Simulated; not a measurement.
**C2H5BOS: vertical energies of changing the electron count from a Python script**

What does it cost to change the electron count of C2H5BOS? Aim: vertical energies of changing the electron count, for C2H5BOS, run from a script.

Computed with an electronic-structure code, driven from Python. Level of theory: B3LYP+D4/def2-SVPD.

## (1) The structure

Bond lengths: O1–C2 1.350 Å, C2–B3 1.596 Å, B3–C4 1.590 Å, C2–S5 1.819 Å, C4–S5 1.792 Å, O1–H6 1.053 Å, C2–H7 1.142 Å, B3–H8 1.184 Å, C4–H9 1.151 Å, C4–H10 1.042 Å. Angles (14 of 17 angles, heavy atoms first): O1–C2–B3 108.4°, O1–C2–S5 113.0°, B3–C2–S5 98.6°, C2–B3–C4 86.7°, B3–C4–S5 99.9°, C2–S5–C4 74.6°, O1–C2–H7 112.1°, B3–C2–H7 112.1°, S5–C2–H7 111.8°, C2–O1–H6 106.7°, C2–B3–H8 135.4°, C4–B3–H8 137.1°, B3–C4–H9 104.8°, B3–C4–H10 114.7°.

The script holds or builds the structure itself.

## (2) Script

Input file c2h5bos.py:

```python
"""Vertical ionisation energy and electron affinity of C2H5BOS."""

import dft as az


def energy_of(molecule, charge=0, unpaired=0):
    calc = molecule.calculation().basis(gaussian="def2-SVPD").functional("b3lyp", dispersion="d4")
    if charge:
        calc = calc.charge(charge)
    if unpaired:
        calc = calc.spin("collinear", total=unpaired)
    report = calc.run().report
    if report["published_state_doubts"]:
        print("  doubts:", report["published_state_doubts"])
    return report["free_energy_ev"]


def main() -> None:
    geometry = (
        az.Crystal.molecule()
        .atom("O", [-1.0194, 1.0407, 1.147])
        .atom("C", [0.0984, 0.6837, 0.4789])
        .atom("B", [0.1942, -0.9096, 0.4733])
        .atom("C", [0.1997, -0.8123, -1.114])
        .atom("S", [-0.0287, 0.9541, -1.315])
        .atom("H", [-1.0528, 2.0935, 1.1407])
        .atom("H", [1.0344, 1.1696, 0.9159])
        .atom("H", [0.3782, -1.7456, 1.2907])
        .atom("H", [-0.7746, -1.329, -1.4438])
        .atom("H", [1.0539, -1.1964, -1.5707])
    )

    # delta-SCF style differences, no relaxation
    parent = energy_of(geometry, 0, 0)
    cation = energy_of(geometry, 1, 1)
    print(f"E(N)   = {parent:.5f} eV")
    print(f"E(N-1) = {cation:.5f} eV  (1 unpaired)")
    print(f"vertical ionisation energy {cation - parent:.3f} eV")
    anion = energy_of(geometry, -1, 1)
    print(f"E(N+1) = {anion:.5f} eV  (1 unpaired)")
    print(f"vertical electron affinity {parent - anion:.3f} eV" + ("" if anion < parent else " (unbound in this basis)"))
    print(f"fundamental gap IP - EA = {cation + anion - 2 * parent:.3f} eV")


if __name__ == "__main__":
    main()
```

## (3) The input behind the calls

The engine receives this input (first run):

```yaml
crystal:
  periodic: [false, false, false]
  atoms:
    - { symbol: O, position_ang: [-1.0194, 1.0407, 1.147] }
    - { symbol: C, position_ang: [0.0984, 0.6837, 0.4789] }
    - { symbol: B, position_ang: [0.1942, -0.9096, 0.4733] }
    - { symbol: C, position_ang: [0.1997, -0.8123, -1.114] }
    - { symbol: S, position_ang: [-0.0287, 0.9541, -1.315] }
    - { symbol: H, position_ang: [-1.0528, 2.0935, 1.1407] }
    - { symbol: H, position_ang: [1.0344, 1.1696, 0.9159] }
    - { symbol: H, position_ang: [0.3782, -1.7456, 1.2907] }
    - { symbol: H, position_ang: [-0.7746, -1.329, -1.4438] }
    - { symbol: H, position_ang: [1.0539, -1.1964, -1.5707] }
basis:
  gaussian:
    orbitals: def2-SVPD
hamiltonian:
  xc: b3lyp
  dispersion: d4
```

## (4) The run

Started as:

```
> python c2h5bos.py
```

The program printed:

```text
E(N)   = -15706.25198 eV
E(N-1) = -15697.54832 eV  (1 unpaired)
vertical ionisation energy 8.704 eV
E(N+1) = -15706.35455 eV  (1 unpaired)
vertical electron affinity 0.103 eV
fundamental gap IP - EA = 8.601 eV
```

Wall time 41 s (1 thread of Arm Neoverse V2, shared host); peak memory 0.49 GiB.

## (5) Inputs of later runs

The engine's inputs for the other runs:

Run 2, against run 1:

```diff
@@ -19,0 +20,4 @@
+magnetization:
+  spin_polarized: true
+  initial_magnetization: 1.0
+total_charge: 1.0
```

Run 3, against run 1:

```diff
@@ -19,0 +20,4 @@
+magnetization:
+  spin_polarized: true
+  initial_magnetization: 1.0
+total_charge: -1.0
```

Lines on the test bed's own set-up are left out of the output.

## (6) Run by run

The 3 runs, in the order started:

```tsv
run	system	unpaired or total moment	energy (eV)	<S²>	SCF cycles	CPU time (s)
1	C2H5BOS	not set	-15706.2520	0.00	16	5.8
2	C2H5BOS, charge +1	1	-15697.5483	0.75	30	17
3	C2H5BOS, charge -1	1	-15706.3546	0.75	29	18
```

Totals carry meaning only in balanced differences at one level of theory.

## (7) Outcome

```
                  quantity     value
vertical ionisation energy  8.704 eV
vertical electron affinity  0.103 eV
             runs compared         3
```

**Reading.** The ionisation energy is a difference of two total energies at the neutral geometry. The anion lies below the neutral molecule at this geometry. At this unrelaxed geometry removing an electron costs 8.70 eV and adding one releases 0.10 eV. Notes:
- The geometry is a force-field or estimated start, not a minimum of this method, and the basis set is short of its limit. All parts are taken at fixed geometry, without zero-point energy. At an unrelaxed start these energies can be a whole eV from those at the minimum, and a small affinity can change sign.
- b3lyp holds the VWN-RPA fit, as in Gaussian; the form of ORCA and Turbomole is b3lyp5.
